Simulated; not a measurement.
# BeBiTe2: a trial structure relaxed, part 2 of 2

Aim: relax BeBiTe2 from this start, layered alpha-NaFeO2 type (R-3m, No. 166), and see where it ends.

DFT PBE, scalar-relativistic, plane waves, PAW.

## 4. Full relaxation


Contents of input.yaml:

```yaml
crystal:
  lattice:
    - [1.9962650081, 1.1525441398, 7.4579788284]
    - [-1.9962650081, 1.1525441398, 7.4579788284]
    - [0.0, -2.3050882796, 7.4579788284]
  atoms:
    - { symbol: Be, position: [0.0, 0.0, 0.0] }
    - { symbol: Bi, position: [0.5, 0.5, 0.5] }
    - { symbol: Te, position: [0.2709289318, 0.2709289318, 0.2709289318] }
    - { symbol: Te, position: [0.7290710682, 0.7290710682, 0.7290710682] }
basis:
  ecutwfc: 420
kpoints:
  mp_grid: { grid: [12, 12, 12] }
hamiltonian:
  xc: pbe
scf:
  occupations: { method: gaussian, width: 0.1 }
output:
  forces: true
  stress: true
  eigenvalues: true
relax:
  adjacent_minimum: "off"
  f_tol: 0.01
  max_steps: 80
  cell: { stress_tol: 0.05 }
```

Command:

```bash
$ dft run input.yaml --threads 1 --pin off --max-ram 2560MiB --backend cpu --events-out ev --progress --plain --runs-dir out
```

The program printed:

```text
Warning: RAYON_NUM_THREADS=1 ignored (pool sized by the plan → 1); use --threads N
basis.fft_grid_basis auto: the FFT boxes are laid along the combinations [[1, 0, -1], [0, 1, -1], [0, 0, 1]] of the cell's own vectors, 3.993, 3.993 and 7.806 Å long. The dense box has 27×27×54 points. Along the cell's own vectors, as sized, it would have 54×54×54, 4.00 times as many. Of the 12 symmetry operations that the crystal satisfies within crystal.symmetry.tolerance (time reversal apart; of a slab, those that keep its plane) the dense box along the cell's own vectors carries 12, and the one as laid loses 8 of those. basis.fft_grid_basis: typed keeps the cell's own vectors: state it where this run's energies or levels are differenced outside the engine with another run's, or held beside a run that keeps those vectors.
[... 10 set-up lines as earlier in the session ...]
Crystal: 4 atoms, lattice volume = 102.955 Å³
Basis set: ecut = 420 eV, 2005 PW (Γ), FFT grids on a1−a3, a2−a3, a3, exchange–correlation on 54×54×108 points (8 copies of the dense FFT grid, shifted against one another)
Bands: 30, of which v1, the nominal top of the filled ones, is band 25 counted from 1 (24 counted from 0)
[... 2 set-up lines as earlier in the session ...]
k-points: 189 of 1728
[... 10 set-up lines as earlier in the session ...]
SCF iter   1: F=—  HF=-26448.968799 eV  |F-HF|=—  |Δ(HF+E_count)|=         —  Δρ=2.14e-3  dr2=9.55e-3  ethr=1.77e-3  ⟨swp⟩=9.5  Hψ=27331  notcnv=0
preconditioner: auto → Kerker (q_TF=auto, 2.411 Å⁻¹)  [metal: Δε(μ)=0.022 eV  Ē_g=8.467 eV  σ=0.100 eV  W_gap=0.12  n_scr=28 (ndim 8)  ℏωp=16.0 eV  f_vac=0.000  D(μ)=1.20/eV (n_scr^D=2)]
SCF iter   2: F=—  HF=-26448.967623 eV  |F-HF|=—  |Δ(HF+E_count)|=   1.18e-3  Δρ=1.25e-3  dr2=2.95e-3  ethr=1.95e-5  ⟨swp⟩=2.1  Hψ=9687  notcnv=0
SCF iter   3: F=—  HF=-26448.967118 eV  |F-HF|=—  |Δ(HF+E_count)|=   5.05e-4  Δρ=1.98e-4  dr2=6.67e-5  ethr=6.03e-6  ⟨swp⟩=2.0  Hψ=6725  notcnv=0
SCF iter   4: F=—  HF=-26448.967089 eV  |F-HF|=—  |Δ(HF+E_count)|=   2.83e-5  Δρ=7.28e-5  dr2=1.53e-5  ethr=1.36e-7  ⟨swp⟩=2.1  Hψ=8053  notcnv=0
SCF iter   5: F=—  HF=-26448.967089 eV  |F-HF|=—  |Δ(HF+E_count)|=   3.85e-7  Δρ=2.33e-5  dr2=1.07e-6  ethr=3.12e-8  ⟨swp⟩=2.2  Hψ=6496  notcnv=0
SCF iter   6: F=—  HF=-26448.967089 eV  |F-HF|=—  |Δ(HF+E_count)|=   4.19e-9  Δρ=7.21e-6  dr2=1.52e-7  ethr=2.18e-9  ⟨swp⟩=2.1  Hψ=7351  notcnv=0
SCF iter   7: F=-26448.967089 eV  HF=-26448.967089 eV  |F-HF|=7.23e-9  |Δ(HF+E_count)|=   4.40e-9  Δρ=2.34e-6  dr2=1.16e-8  ethr=2.04e-10  ⟨swp⟩=9.6  Hψ=29445  notcnv=0
SCF 1 converged in 7 iterations: F = -26448.967089 eV  dr2 = 1.16e-8
relax step   1: F+E_penalty+E_count = -26448.96708900 eV  Δ(F+E_penalty+E_count) = +0.000e0 eV  max|allowed force component| = 4.463e-2 eV/Å  Δτ_max = 0.0000 Å  P = -0.108 GPa  Ω = 102.955 Å³  (7 SCF iters, dr2 threshold 1.00e-7 eV, accepted)
Crystal: 4 atoms, lattice volume = 102.763 Å³
Basis set: ecut = 420 eV, 2035 PW (Γ), FFT grids on a1−a3, a2−a3, a3, exchange–correlation on 54×54×108 points (8 copies of the dense FFT grid, shifted against one another)
[... 2 set-up lines as earlier in the session ...]
iter 1 solved again at ethr=3.57e-6 eV; its pass at ethr=3.10e-3 eV (dr2=1.75e-3 eV) is discarded
SCF iter   1: F=—  HF=-26448.962411 eV  |F-HF|=—  |Δ(HF+E_count)|=         —  Δρ=9.94e-4  dr2=1.54e-3  ethr=3.57e-6  ⟨swp⟩=2.1  Hψ=34951  notcnv=0
preconditioner: auto → Kerker (q_TF=auto, 2.411 Å⁻¹)  [metal: Δε(μ)=0.018 eV  Ē_g=8.481 eV  σ=0.100 eV  W_gap=0.10  n_scr=28 (ndim 8)  ℏωp=16.0 eV  f_vac=0.000  D(μ)=1.31/eV (n_scr^D=2)]
SCF iter   2: F=—  HF=-26448.962192 eV  |F-HF|=—  |Δ(HF+E_count)|=   2.19e-4  Δρ=5.75e-4  dr2=6.09e-4  ethr=3.14e-6  ⟨swp⟩=1.0  Hψ=5671  notcnv=0
SCF iter   3: F=—  HF=-26448.962105 eV  |F-HF|=—  |Δ(HF+E_count)|=   8.70e-5  Δρ=1.25e-4  dr2=4.19e-5  ethr=1.24e-6  ⟨swp⟩=2.0  Hψ=6806  notcnv=0
SCF iter   4: F=—  HF=-26448.962090 eV  |F-HF|=—  |Δ(HF+E_count)|=   1.48e-5  Δρ=4.39e-5  dr2=6.22e-6  ethr=8.56e-8  ⟨swp⟩=1.4  Hψ=5802  notcnv=0
SCF iter   5: F=-26448.962091 eV  HF=-26448.962091 eV  |F-HF|=5.04e-8  |Δ(HF+E_count)|=   5.94e-7  Δρ=1.26e-5  dr2=2.64e-7  ethr=8.16e-10  ⟨swp⟩=5.8  Hψ=30591  notcnv=0
SCF 2 converged in 5 iterations: F = -26448.962091 eV  dr2 = 2.64e-7
relax step   2: F+E_penalty+E_count = -26448.96209074 eV  Δ(F+E_penalty+E_count) = +4.998e-3 eV  max|allowed force component| = 2.085e-1 eV/Å  Δτ_max = 0.0288 Å  P = -0.168 GPa  Ω = 102.763 Å³  energy of the carried Pulay correction = +3.496e-5 eV  (5 SCF iters, dr2 threshold 4.00e-7 eV, rejected (line search))
Crystal: 4 atoms, lattice volume = 102.757 Å³
Basis set: ecut = 420 eV, 2023 PW (Γ), FFT grids on a1−a3, a2−a3, a3, exchange–correlation on 54×54×108 points (8 copies of the dense FFT grid, shifted against one another)
iter 1 solved again at ethr=1.60e-6 eV; its pass at ethr=3.10e-3 eV (dr2=7.85e-4 eV) is discarded
SCF iter   1: F=—  HF=-26448.969326 eV  |F-HF|=—  |Δ(HF+E_count)|=         —  Δρ=7.67e-4  dr2=8.57e-4  ethr=1.60e-6  ⟨swp⟩=2.0  Hψ=34889  notcnv=0
preconditioner: auto → Kerker (q_TF=auto, 2.412 Å⁻¹)  [metal: Δε(μ)=0.016 eV  Ē_g=8.478 eV  σ=0.100 eV  W_gap=0.09  n_scr=28 (ndim 8)  ℏωp=16.0 eV  f_vac=0.000  D(μ)=1.26/eV (n_scr^D=2)]
SCF iter   2: F=—  HF=-26448.969182 eV  |F-HF|=—  |Δ(HF+E_count)|=   1.44e-4  Δρ=4.41e-4  dr2=3.18e-4  ethr=1.60e-6  ⟨swp⟩=1.2  Hψ=5701  notcnv=0
SCF iter   3: F=—  HF=-26448.969125 eV  |F-HF|=—  |Δ(HF+E_count)|=   5.70e-5  Δρ=8.69e-5  dr2=1.63e-5  ethr=6.48e-7  ⟨swp⟩=2.0  Hψ=6842  notcnv=0
SCF iter   4: F=—  HF=-26448.969098 eV  |F-HF|=—  |Δ(HF+E_count)|=   2.65e-5  Δρ=3.11e-5  dr2=3.06e-6  ethr=3.32e-8  ⟨swp⟩=1.4  Hψ=5929  notcnv=0
SCF iter   5: F=—  HF=-26448.969098 eV  |F-HF|=—  |Δ(HF+E_count)|=   7.28e-7  Δρ=8.54e-6  dr2=2.00e-7  ethr=6.25e-9  ⟨swp⟩=2.0  Hψ=7438  notcnv=0
SCF iter   6: F=—  HF=-26448.969098 eV  |F-HF|=—  |Δ(HF+E_count)|=   2.39e-8  Δρ=2.04e-6  dr2=9.12e-9  ethr=4.08e-10  ⟨swp⟩=2.5  Hψ=8736  notcnv=0
SCF iter   7: F=—  HF=-26448.969098 eV  |F-HF|=—  |Δ(HF+E_count)|=  1.27e-10  Δρ=1.02e-6  dr2=1.61e-9  ethr=1.86e-11  ⟨swp⟩=2.0  Hψ=10310  notcnv=0
SCF iter   8: F=—  HF=-26448.969098 eV  |F-HF|=—  |Δ(HF+E_count)|=  2.44e-10  Δρ=3.10e-7  dr2=1.47e-10  ethr=3.29e-12  ⟨swp⟩=2.0  Hψ=10283  notcnv=0
SCF iter   9: F=-26448.969098 eV  HF=-26448.969098 eV  |F-HF|=7.28e-12  |Δ(HF+E_count)|=  4.73e-11  Δρ=9.76e-8  dr2=1.53e-11  ethr=1.00e-12  ⟨swp⟩=5.0  Hψ=20020  notcnv=0
SCF 3 converged in 9 iterations: F = -26448.969098 eV  dr2 = 1.53e-11
relax step   3: F+E_penalty+E_count = -26448.96909775 eV  Δ(F+E_penalty+E_count) = -2.009e-3 eV  max|allowed force component| = 2.953e-2 eV/Å  Δτ_max = 0.0071 Å  P = -0.075 GPa  Ω = 102.757 Å³  energy of the carried Pulay correction = +3.609e-5 eV  (9 SCF iters, accepted)
Crystal: 4 atoms, lattice volume = 102.798 Å³
iter 1 solved again at ethr=4.20e-8 eV; its pass at ethr=3.10e-3 eV (dr2=2.06e-5 eV) is discarded
SCF iter   1: F=—  HF=-26448.969351 eV  |F-HF|=—  |Δ(HF+E_count)|=         —  Δρ=1.04e-4  dr2=1.74e-5  ethr=4.20e-8  ⟨swp⟩=3.0  Hψ=31930  notcnv=0
preconditioner: auto → Kerker (q_TF=auto, 2.411 Å⁻¹)  [metal: Δε(μ)=0.009 eV  Ē_g=8.478 eV  σ=0.100 eV  W_gap=0.05  n_scr=28 (ndim 8)  ℏωp=16.0 eV  f_vac=0.000  D(μ)=1.25/eV (n_scr^D=2)]
SCF iter   2: F=—  HF=-26448.969321 eV  |F-HF|=—  |Δ(HF+E_count)|=   3.02e-5  Δρ=6.17e-5  dr2=6.31e-6  ethr=3.56e-8  ⟨swp⟩=1.1  Hψ=5685  notcnv=0
SCF iter   3: F=—  HF=-26448.969321 eV  |F-HF|=—  |Δ(HF+E_count)|=   6.71e-7  Δρ=7.91e-6  dr2=9.53e-8  ethr=1.29e-8  ⟨swp⟩=2.0  Hψ=6665  notcnv=0
SCF iter   4: F=-26448.969321 eV  HF=-26448.969321 eV  |F-HF|=1.47e-9  |Δ(HF+E_count)|=   1.62e-8  Δρ=3.01e-6  dr2=1.68e-8  ethr=1.11e-10  ⟨swp⟩=6.6  Hψ=24749  notcnv=0
SCF 4 converged in 4 iterations: F = -26448.969321 eV  dr2 = 1.68e-8
relax step   4: F+E_penalty+E_count = -26448.96932057 eV  Δ(F+E_penalty+E_count) = -2.228e-4 eV  max|allowed force component| = 1.452e-2 eV/Å  Δτ_max = 0.0031 Å  P = -0.116 GPa  Ω = 102.798 Å³  energy of the carried Pulay correction = +2.862e-5 eV  (4 SCF iters, dr2 threshold 5.45e-8 eV, accepted)
Crystal: 4 atoms, lattice volume = 102.657 Å³
iter 1 solved again at ethr=1.12e-7 eV; its pass at ethr=3.10e-3 eV (dr2=5.49e-5 eV) is discarded
SCF iter   1: F=—  HF=-26448.969542 eV  |F-HF|=—  |Δ(HF+E_count)|=         —  Δρ=1.31e-4  dr2=5.16e-5  ethr=1.12e-7  ⟨swp⟩=3.0  Hψ=29982  notcnv=0
preconditioner: auto → Kerker (q_TF=auto, 2.412 Å⁻¹)  [metal: Δε(μ)=0.013 eV  Ē_g=8.482 eV  σ=0.100 eV  W_gap=0.07  n_scr=28 (ndim 8)  ℏωp=16.0 eV  f_vac=0.000  D(μ)=1.25/eV (n_scr^D=2)]
SCF iter   2: F=—  HF=-26448.969512 eV  |F-HF|=—  |Δ(HF+E_count)|=   2.94e-5  Δρ=7.71e-5  dr2=1.91e-5  ethr=1.05e-7  ⟨swp⟩=1.1  Hψ=5695  notcnv=0
SCF iter   3: F=—  HF=-26448.969509 eV  |F-HF|=—  |Δ(HF+E_count)|=   3.89e-6  Δρ=9.48e-6  dr2=1.73e-7  ethr=3.89e-8  ⟨swp⟩=2.0  Hψ=6797  notcnv=0
SCF iter   4: F=-26448.969508 eV  HF=-26448.969508 eV  |F-HF|=1.07e-9  |Δ(HF+E_count)|=   3.40e-8  Δρ=3.47e-6  dr2=1.34e-8  ethr=1.08e-10  ⟨swp⟩=7.2  Hψ=26825  notcnv=0
SCF 5 converged in 4 iterations: F = -26448.969508 eV  dr2 = 1.34e-8
relax step   5: F+E_penalty+E_count = -26448.96950849 eV  Δ(F+E_penalty+E_count) = -1.879e-4 eV  max|allowed force component| = 3.515e-3 eV/Å  Δτ_max = 0.0024 Å  P = -0.054 GPa  Ω = 102.657 Å³  energy of the carried Pulay correction = +5.414e-5 eV  (4 SCF iters, dr2 threshold 5.27e-8 eV, accepted)
Crystal: 4 atoms, lattice volume = 102.550 Å³
iter 1 solved again at ethr=3.25e-8 eV; its pass at ethr=3.10e-3 eV (dr2=1.59e-5 eV) is discarded
SCF iter   1: F=—  HF=-26448.969588 eV  |F-HF|=—  |Δ(HF+E_count)|=         —  Δρ=6.54e-5  dr2=1.50e-5  ethr=3.25e-8  ⟨swp⟩=2.9  Hψ=29671  notcnv=0
preconditioner: auto → Kerker (q_TF=auto, 2.412 Å⁻¹)  [metal: Δε(μ)=0.014 eV  Ē_g=8.487 eV  σ=0.100 eV  W_gap=0.08  n_scr=28 (ndim 8)  ℏωp=16.0 eV  f_vac=0.000  D(μ)=1.24/eV (n_scr^D=2)]
SCF iter   2: F=—  HF=-26448.969559 eV  |F-HF|=—  |Δ(HF+E_count)|=   2.93e-5  Δρ=3.92e-5  dr2=5.78e-6  ethr=3.07e-8  ⟨swp⟩=1.1  Hψ=5680  notcnv=0
SCF iter   3: F=—  HF=-26448.969551 eV  |F-HF|=—  |Δ(HF+E_count)|=   7.73e-6  Δρ=5.34e-6  dr2=5.42e-8  ethr=1.18e-8  ⟨swp⟩=2.0  Hψ=6859  notcnv=0
SCF iter   4: F=-26448.969551 eV  HF=-26448.969551 eV  |F-HF|=3.86e-10  |Δ(HF+E_count)|=  5.49e-10  Δρ=1.98e-6  dr2=5.32e-9  ethr=1.84e-11  ⟨swp⟩=6.6  Hψ=25360  notcnv=0
SCF 6 converged in 4 iterations: F = -26448.969551 eV  dr2 = 5.32e-9
relax step   6: F+E_penalty+E_count = -26448.96955128 eV  Δ(F+E_penalty+E_count) = -4.278e-5 eV  max|allowed force component| = 2.580e-5 eV/Å  Δτ_max = 0.0008 Å  P = +0.000 GPa  Ω = 102.550 Å³  energy of the carried Pulay correction = +7.365e-5 eV  (4 SCF iters, dr2 threshold 9.00e-9 eV, accepted)
[... 1 set-up line as earlier in the session ...]
iter 1 solved again at ethr=4.14e-7 eV; its pass at ethr=3.10e-3 eV (dr2=2.03e-4 eV) is discarded
SCF iter   1: F=—  HF=-26448.969456 eV  |F-HF|=—  |Δ(HF+E_count)|=         —  Δρ=7.33e-5  dr2=1.34e-7  ethr=4.14e-7  ⟨swp⟩=3.5  Hψ=42068  notcnv=0
eigensolver tolerance schedule: the retry pair's looser diagonalisation over-reported the residual by 1512.53 of it (diagonalisation noise at 0.25 of the residual, at the tolerance the schedule requests for it); recorded, not acted on — ethr = c·dr2/N_el stays at c = 1.0e-1
SCF iter   2: F=—  HF=-26448.969466 eV  |F-HF|=—  |Δ(HF+E_count)|=   1.01e-5  Δρ=3.72e-5  dr2=3.50e-8  ethr=2.73e-10  ⟨swp⟩=3.1  Hψ=12580  notcnv=0
SCF iter   3: F=—  HF=-26448.969480 eV  |F-HF|=—  |Δ(HF+E_count)|=   1.43e-5  Δρ=1.09e-6  dr2=5.34e-10  ethr=7.15e-11  ⟨swp⟩=2.1  Hψ=9940  notcnv=0
SCF iter   4: F=—  HF=-26448.969480 eV  |F-HF|=—  |Δ(HF+E_count)|=   5.36e-9  Δρ=3.87e-7  dr2=1.85e-10  ethr=1.00e-12  ⟨swp⟩=7.8  Hψ=30191  notcnv=0
SCF iter   5: F=-26448.969480 eV  HF=-26448.969480 eV  |F-HF|=8.73e-11  |Δ(HF+E_count)|=  9.46e-11  Δρ=1.80e-7  dr2=3.90e-11  ethr=1.00e-12  ⟨swp⟩=3.7  Hψ=19182  notcnv=0
SCF 7 converged in 5 iterations: F = -26448.969480 eV  dr2 = 3.90e-11
relax step   7: F+E_penalty+E_count = -26448.96947987 eV  Δ(F+E_penalty+E_count) = +7.140e-5 eV  max|allowed force component| = 2.789e-5 eV/Å  Δτ_max = 0.0000 Å  P = +0.000 GPa  Ω = 102.550 Å³  stress off target by 3.20e-4 GPa  SCF on the basis re-selected at this cell (its energy is not comparable with the rows above)  (5 SCF iters)
basis re-selected at this cell: Δ(F+E_penalty+E_count) = +7.140e-5 eV, ΔP = +0.000 GPa vs the last step (what re-selecting the basis moved, of the pressure what is left beyond the Pulay correction that the steps carried, after the strain that the cell walked since its last selection, with what the two solves' SCF thresholds leave and, on support functions, any second-order correction that the steps lacked; it is no measure of the basis error at this ecutwfc). This SCF's stress stands 3.20e-4 GPa from its target on what of the cell is left free (relax.cell.stress_tol is 5.00e-2 GPa) and its largest allowed force component is 2.79e-5 eV/Å (relax.f_tol is 1.00e-2 eV/Å): within both
SCF converged after 5 iterations
Free energy (F): -26448.969480 eV
Harris-Foulkes:  -26448.969480 eV  (|F-HF|=8.73e-11)
Internal energy: -26448.963259 eV  (E = F + TS)
E sigma→0 (E₀):  -26448.966370 eV
Entropy (-TS):   -0.006221 eV (-1.555 meV/atom)
Fermi energy:    10.342114 eV
--- Per-component energies (eV) ---
  E_band       = -571.768847
  E_kinetic    = 680.232355
  E_local      = -3815.353141  (includes V_loc(G=0)·N_el)
  E_nonlocal   = -55.709566
  E_hartree    = 2019.411767
  E_xc         = -418.821245
  E_vxc        = -372.308881  (∫ρ·V_xc dr)
  E_paw        = -20047.129824  (= ΣΔE_a)
  E_vpaw       = -1047.452177  (= ΣTr[D̂ρ^β])
  E_aug_tail   = -0.000815  (compensation charges beyond the density's cutoff)
  E_ewald      = -4811.592791
  E_smearing   = -0.006221  (= −TS)
  E_closure    = -0.000000  (closes the sum)
  Σ components = -26448.969480   (vs F -26448.969480, Δ=0.00e0)
--- Forces (eV/Å), atoms counted from 1 ---
  atom   1  Be     0.00000000    -0.00000000    -0.00000000
  atom   2  Bi    -0.00000000     0.00000000     0.00000000
  atom   3  Te     0.00000000     0.00000000    -0.00002789
  atom   4  Te    -0.00000000    -0.00000000     0.00002789
  max |Σ_I F_I| component: 5.78e-19 eV/Å
--- Stress (GPa, compression-positive) ---
        0.000320       0.000000      -0.000000
        0.000000       0.000320       0.000000
       -0.000000       0.000000      -0.000007
  P = ⅓ Tr σ = 0.0002 GPa (0.002 kbar)
--- Band table (eV; the first three rows and the last of 189) ---
  k-point 0: bands = ["-26.6827", "-26.6826", "-26.6651", "-26.6651", "-26.6593", "-26.6593", "-26.6029", "-26.6029", "-26.6028", "-26.6028", "-12.9412", "-12.9333", "-12.9333", "-12.9172", "-12.9172", "-3.1885", "-1.1759", "-0.5618", "7.0637", "7.6840", "9.4961", "9.4961", "9.6027", "9.6027", "11.7382", "11.7382", "12.5651", "13.9460", "14.4709", "14.6370"]
  k-point 1: bands = ["-26.6826", "-26.6824", "-26.6652", "-26.6651", "-26.6595", "-26.6593", "-26.6030", "-26.6027", "-26.6026", "-26.6024", "-12.9400", "-12.9333", "-12.9307", "-12.9185", "-12.9174", "-3.1149", "-1.1441", "-0.4948", "6.8721", "7.6311", "8.9489", "9.1466", "9.4522", "9.6521", "11.4920", "11.9112", "12.8861", "14.0805", "14.3850", "14.5237"]
  k-point 2: bands = ["-26.6822", "-26.6821", "-26.6655", "-26.6652", "-26.6598", "-26.6591", "-26.6031", "-26.6025", "-26.6020", "-26.6014", "-12.9392", "-12.9312", "-12.9240", "-12.9220", "-12.9179", "-2.8973", "-1.0455", "-0.3212", "6.4319", "7.0086", "8.3854", "8.6507", "9.1539", "9.4459", "10.9844", "12.2287", "12.2721", "14.0981", "14.4659", "14.6554"]
  k-point 188: bands = ["-26.6828", "-26.6825", "-26.6650", "-26.6650", "-26.6594", "-26.6594", "-26.6029", "-26.6029", "-26.6028", "-26.6028", "-12.9412", "-12.9333", "-12.9333", "-12.9172", "-12.9172", "-2.6929", "-2.4829", "0.7381", "4.9425", "9.3997", "9.3997", "9.6181", "9.6181", "10.5181", "11.6912", "12.2332", "12.2332", "13.1763", "13.7936", "13.7936"]
--- Relaxed structure (6 steps of the walk, 5 accepted, 1 SCFs on fresh bases) ---
  F+E_penalty+E_count = -26448.96947987 eV   max|allowed force component| = 2.789e-5 eV/Å   (the final SCF, on the basis selected at the relaxed cell)
  cell:  # Å, volume = 102.5502 Å³
    - [1.9848377171973515, 1.1459465903216137, 7.514429324388905]
    - [-1.9848377171973515, 1.1459465903216137, 7.514429324388905]
    - [1.7638083069455326e-18, -2.2918931806432274, 7.514429324388905]
  atoms:
    - { symbol: Be, position: [-1.0903109918569976e-20, -1.0903109918569955e-20, -1.0903109918569952e-20] }
    - { symbol: Bi, position: [0.4999999999999999, 0.4999999999999999, 0.4999999999999999] }
    - { symbol: Te, position: [0.2708871653454485, 0.2708871653454485, 0.2708871653454485] }
    - { symbol: Te, position: [0.7291128346545511, 0.7291128346545511, 0.7291128346545511] }
```

Run time: 2.7 min. Hardware: 1 thread of Intel Xeon Platinum 8488C (Sapphire Rapids), shared host; peak memory 0.74 GiB.

Relaxation path:

| step | energy from step 1 (eV/cell) | largest force component (eV/Å) | pressure (GPa) | volume (Å³) |
| --- | --- | --- | --- | --- |
| 1 | 0.0000 | 0.0446 | -0.11 | 102.96 |
| 2 | 0.0050 | 0.2085 | -0.17 | 102.76 |
| 3 | -0.0020 | 0.0295 | -0.07 | 102.76 |
| 4 | -0.0022 | 0.0145 | -0.12 | 102.80 |
| 5 | -0.0024 | 0.0035 | -0.05 | 102.66 |
| 6 | -0.0025 | 0.0000 | 0.00 | 102.55 |
| 7 | -0.0024 | 0.0000 | 0.00 | 102.55 |

Step 1 is the start. Step 7 repeats the geometry before it on a plane-wave basis chosen anew for that cell, so its energy need not be comparable with the rows above. Step 2 was tried and not accepted.

Lengths and angles in the start's conventional setting:

|  | before | after | change |
| --- | --- | --- | --- |
| a (Å) | 3.993 | 3.970 | -0.6 % |
| b (Å) | 3.993 | 3.970 | -0.6 % |
| c (Å) | 22.374 | 22.543 | +0.8 % |
| volume (Å³/atom) | 25.74 | 25.64 | -0.4 % |
| shortest distance (Å) | 2.695 | 2.690 | -0.2 % |
| space group (0.01 Å) | R-3m | R-3m | same |

Forces and stress were held to the start's 12 operations: a distortion of lower symmetry was not tested.

## 5. Variant: mp_grid.shift [0.5, 0.5, 0.5]

Contents of input.yaml:

```yaml
crystal:
  lattice:
    - [1.9848377172, 1.1459465903, 7.5144293244]
    - [-1.9848377172, 1.1459465903, 7.5144293244]
    - [0.0, -2.2918931806, 7.5144293244]
  atoms:
    - { symbol: Be, position: [0.0, 0.0, 0.0] }
    - { symbol: Bi, position: [0.5, 0.5, 0.5] }
    - { symbol: Te, position: [0.2708871653, 0.2708871653, 0.2708871653] }
    - { symbol: Te, position: [0.7291128347, 0.7291128347, 0.7291128347] }
basis:
  ecutwfc: 420
kpoints:
  mp_grid: { grid: [12, 12, 12], shift: [0.5, 0.5, 0.5] }
hamiltonian:
  xc: pbe
scf:
  occupations: { method: gaussian, width: 0.1 }
output:
  forces: true
  eigenvalues: true
  stress: true
```

Command:

```bash
$ dft run input.yaml --threads 1 --pin off --max-ram 2560MiB --backend cpu --events-out ev --progress --plain --runs-dir out
```

The program printed (excerpt; [...] marks lines left out):

```text
Warning: RAYON_NUM_THREADS=1 ignored (pool sized by the plan → 1); use --threads N
[...]
[... 5 set-up lines as earlier in the session ...]
[...]
Crystal: 4 atoms, lattice volume = 102.550 Å³
Basis set: ecut = 420 eV, 2023 PW (Γ), FFT grids on a1−a3, a2−a3, a3, exchange–correlation on 54×54×108 points (8 copies of the dense FFT grid, shifted against one another)
Bands: 30, of which v1, the nominal top of the filled ones, is band 25 counted from 1 (24 counted from 0)
[... 2 set-up lines as earlier in the session ...]
k-points: 182 of 1728
[...]
SCF iter   1: F=—  HF=-26448.971880 eV  |F-HF|=—  |Δ(HF+E_count)|=         —  Δρ=2.02e-3  dr2=8.47e-3  ethr=1.77e-3  ⟨swp⟩=9.3  Hψ=26294  notcnv=0
[...]
SCF iter   7: F=-26448.970448 eV  HF=-26448.970448 eV  |F-HF|=3.32e-8  |Δ(HF+E_count)|=   1.78e-8  Δρ=3.11e-6  dr2=4.49e-8  ethr=2.04e-10  ⟨swp⟩=9.7  Hψ=27722  notcnv=0
[...]
SCF converged after 7 iterations
Free energy (F): -26448.970448 eV
[...]
E sigma→0 (E₀):  -26448.968147 eV
Entropy (-TS):   -0.004601 eV (-1.150 meV/atom)
Fermi energy:    10.334625 eV
[...]
--- Forces (eV/Å), atoms counted from 1 ---
  atom   1  Be    -0.00000000     0.00000000    -0.00000000
  atom   2  Bi    -0.00000000     0.00000000     0.00000000
  atom   3  Te     0.00000000     0.00000000    -0.00039240
  atom   4  Te     0.00000000    -0.00000000     0.00039240
[...]
--- Stress (GPa, compression-positive) ---
       -0.013670       0.000000       0.000000
       -0.000000      -0.013670       0.000000
        0.000000       0.000000       0.023330
  P = ⅓ Tr σ = -0.0013 GPa (-0.013 kbar)
--- Band table (eV; the first three rows and the last of 182) ---
[...]
```

Wall time 20 s (1 thread of Intel Xeon Platinum 8488C (Sapphire Rapids), shared host); peak memory 0.69 GiB.

```
    run     ending  energy change  pressure (GPa)  gap (eV)  force (eV/Å)  cycles     time
 step 4  converged              0             0.0      0.00          0.00       -  2.7 min
variant  converged  -0.2 meV/atom             0.0      0.00          0.00       7     20 s
```

Changing the k-point mesh leaves the energy as it was (-0.2 meV/atom).

## 6. Results

What follows sums up all 2 parts. Changes of volume or cell count from the first structure of part 1.

Formation energies count from the elements, computed with the same settings in runs not shown here.

| quantity | value |
| --- | --- |
| cell (conventional) | a = 3.970 Å, b = 3.970 Å, c = 22.543 Å, α = 90.00°, β = 90.00°, γ = 120.00° |
| space group | R-3m (No. 166) |
| volume | 25.64 Å³/atom |
| gap on the mesh | none (metal) |
| formation energy from the elements | +0.066 eV/atom |

What this shows: The space group stayed R-3m, and from the first guess the volume went from 25.53 to 25.64 Å³/atom. The formation energy of +0.07 eV/atom is positive, so the elements lie lower than this structure; another structure of the compound can lie lower. The runs treat Bi, Te without spin-orbit coupling.
